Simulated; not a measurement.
# LiAl4O: from a guess to a relaxed structure, part 4 of 4

Where does this trial cell of LiAl4O go when cell and atoms are let free?

DFT PBE, scalar-relativistic, plane waves, PAW. Earlier steps stand in the parts before.

### Step 7. A further run, with the input changed

The input, input.yaml:

```yaml
crystal:
  lattice:
    - [3.000715488, -3.7018454151, 0.0]
    - [3.000715488, 3.7018454151, 0.0]
    - [0.0, 0.0, 4.7715556833]
  atoms:
    - { symbol: Li, position: [0.0, 0.0, 0.5] }
    - { symbol: Al, position: [0.7892472952, 0.7892472952, 0.0] }
    - { symbol: Al, position: [0.675643684, 0.324356316, 0.5] }
    - { symbol: Al, position: [0.2107527048, 0.2107527048, 0.0] }
    - { symbol: Al, position: [0.324356316, 0.675643684, 0.5] }
    - { symbol: O, position: [0.5, 0.5, 0.0] }
basis:
  ecutwfc: 420
  ecutrho_ratio: 1
kpoints:
  mp_grid: { grid: [8, 8, 8] }
hamiltonian:
  xc: pbe
scf:
  occupations: { method: gaussian, width: 0.1 }
  max_iter: 100
output:
  forces: true
  eigenvalues: true
  stress: true
```

Run with:

```sh
$ dft run input.yaml --threads 1 --pin off --max-ram 2560MiB --backend cpu --events-out ev --progress --plain --runs-dir out
```

Log, cut to the lines that bear on the results:

```text
Warning: basis.ecutrho_ratio = 1 (ecutrho = 420 eV) is below the records' recommended 1680 eV
settings of this run that can trade accuracy for cost: basis.ecutrho_ratio < 4. Do not mix this run's numbers with those of runs without the same settings; the input reference describes each key
Warning: RAYON_NUM_THREADS=1 ignored (pool sized by the plan → 1); use --threads N
[...]
Pseudopotentials: kind: paw
Pseudopotential: Li, paw, valence charge 3, recommended cutoff 420 eV (normal), Li.paw
[...]
        0.000000       0.062354       0.000000
        0.000000       0.000000      -0.130859
  P = ⅓ Tr σ = -0.1325 GPa (-1.325 kbar)
--- Band table (eV; the first three rows and the last of 105) ---
  k-point 0: bands = ["-40.3798", "-14.5537", "-2.4863", "-2.4195", "-0.5941", "0.1727", "1.5186", "3.7088", "3.8457", "4.3916", "4.6229", "5.8915", "7.7778", "8.2416", "8.3364", "9.3203", "9.3360"]
[...]
settings of this run that can trade accuracy for cost: basis.ecutrho_ratio < 4. Do not mix this run's numbers with those of runs without the same settings; the input reference describes each key
```

Run time: 11 s. Hardware: 1 thread of Intel Xeon Platinum 8488C (Sapphire Rapids), shared host; peak memory 0.48 GiB.

### Step 8. Checking the result

The run converged and reported no error, with warnings (cutoff below recommended). Its log warns: «basis.ecutrho_ratio = 1 (ecutrho = 420 eV) is below the records' recommended 1680 eV»

Look at the input: basis.ecutrho_ratio is 1. The density cutoff must be at least four times the energy cutoff of the waves.

The way back: delete basis.ecutrho_ratio (the default then holds).

| run | ending | energy change | pressure (GPa) | gap (eV) | force (eV/Å) | cycles | time |
| --- | --- | --- | --- | --- | --- | --- | --- |
| step 6 | converged | 0 | 0.0 | 0.00 | 0.00 | - | 53 s |
| altered | converged | -37.8 meV/atom | -0.1 | 0.00 | 0.03 | 7 | 11 s |

Changing the numerical grids moves the energy by -37.8 meV/atom, and the largest force goes from 0.00 to 0.03 eV/Å. The log warns that the cutoff is under what these potentials recommend, so the shift holds truncation error.

### Step 9. Outcome

This closing draws on all 4 parts. Changes of volume or cell count from the first structure of part 1.

| quantity | value |
| --- | --- |
| symmetry at the end (tolerance 0.05 Å) | space group Cmmm (No. 65) |
| conventional cell | a = 6.001 Å, b = 7.404 Å, c = 4.772 Å, α = 90.00°, β = 90.00°, γ = 90.00° |
| volume | 17.67 Å³/atom |
| energy over the elements (uncorrected; H, N, O, F and Cl as molecules) | -0.16 eV/atom |
| gap on the mesh | none (metal) |

What this shows: The space group Cmmm (No. 65) is kept, and the volume per atom grows by 38.4 % from the first guess. A negative formation energy is needed for stability but isn't enough; other structures and compounds were not set against it here. No finished test with a distortion of lower symmetry is shown, so the end may be a saddle point. A spin-polarised run here lost its starting moments, which speaks against magnetism, though one start doesn't rule it out. Other magnetic orders were not searched.
